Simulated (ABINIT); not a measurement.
A calculation with ABINIT 10.8.3 (patched build) of GdO (native input, structure typed inline):

File run.abi:

```
pp_dirpath "./"
pseudos "Gd.GGA_PBE-JTH.xml, O.GGA_PBE-JTH.xml"

acell 5.2946606586 5.2946606586 5.2946606586
rprim
     1.0000000000     0.0000000000     0.0000000000
     0.0000000000     1.0000000000     0.0000000000
     0.0000000000     0.0000000000     1.0000000000
ntypat 2
znucl 64 8
natom 2
typat 1 2
xred
     0.0000000000     0.0000000000     0.0000000000
     0.5000000000     0.5000000000     0.5000000000

ecut 23.0
pawecutdg 45.0
pawxcdev 0

kptopt 1
ngkpt 9 9 9
nshiftk 1
shiftk 0.0 0.0 0.0

ixc 11

nband 21
occopt 3
tsmear 0.05 eV

nsppol 2
spinat
     0.0000000000     0.0000000000     7.0000000000
     0.0000000000     0.0000000000     0.0000000000

nstep 100
tolvrs 1.0e-9

iomode 3
prtwf 0
prtden 0
prteig 0
prtebands 0
```

Potentials or basis: JTH PAW PBE v2.0.

Launch:

```sh
$ abinit run.abi > log 2>&1
```

The cell comes from a database or a generator and needn't be the stable form of this composition.

Write the same calculation in another form: native input, structure from a POSCAR.

As run:

File run.abi:

```
# Pseudopotentials
pp_dirpath "./"
pseudos "Gd.GGA_PBE-JTH.xml, O.GGA_PBE-JTH.xml"

# Structure
structure "poscar:POSCAR"
natom 2

# Plane-wave basis
ecut 23.0
pawecutdg 45.0
pawxcdev 0

# k points
kptopt 1
ngkpt 9 9 9
nshiftk 1
shiftk 0.0 0.0 0.0

# Exchange and correlation
ixc 11

# Bands and occupations
nband 21
occopt 3
tsmear 0.00183747

# Spin
nsppol 2
spinat
     0.0000000000     0.0000000000     7.0000000000
     0.0000000000     0.0000000000     0.0000000000

# SCF cycle
nstep 100
tolvrs 1.0e-9

# Output
iomode 3
prtwf 0
prtden 0
prteig 0
prtebands 0
```

POSCAR

```
GdO
1.0
    2.8018137600      0.0000000000      0.0000000000
    0.0000000000      2.8018137600      0.0000000000
    0.0000000000      0.0000000000      2.8018137600
Gd O
1 1
Direct
    0.0000000000      0.0000000000      0.0000000000  Gd
    0.5000000000      0.5000000000      0.5000000000  O
```

Potentials or basis: JTH PAW PBE v2.0.

Run with:

```console
$ abinit run.abi > log 2>&1
```

Both were run:

|  | native input, structure typed inline | native input, structure from a POSCAR |
| --- | --- | --- |
| Pressure | 52.0 GPa | 52.0 GPa |
| Band gap on the k mesh | none (metal or under the smearing width) | none (metal or under the smearing width) |
| Net moment | -1.39 μB per cell | 1.39 μB per cell |
| Site moments | Gd -1.36; O -0.00 μB | Gd +1.36; O +0.00 μB |
| Valence electrons inside the program's atomic spheres | Gd 16.08; O 4.59 | Gd 16.08; O 4.59 |

Keys that steer only the numerical path or the files written may differ.

Caveat: the pressure on the cell as given is tens of GPa; spin-orbit coupling is left out, which moves the levels of the heavy elements; the moment fell far below its start of 7 μB, so a state of higher moment may lie lower in energy; a cell with one magnetic atom can't hold antiferromagnetic order, which such compounds often take; without U or exact exchange the f levels are misplaced, which can close gaps and shift moments and volumes.

Time and hardware: of two timed runs behind this (PBE single point; inputs of 2 atoms), the shorter took 2.3 min of wall time and the longer 2.4 min, on one thread of Arm Neoverse V2. The hosts were shared with other jobs, which can slow a run.
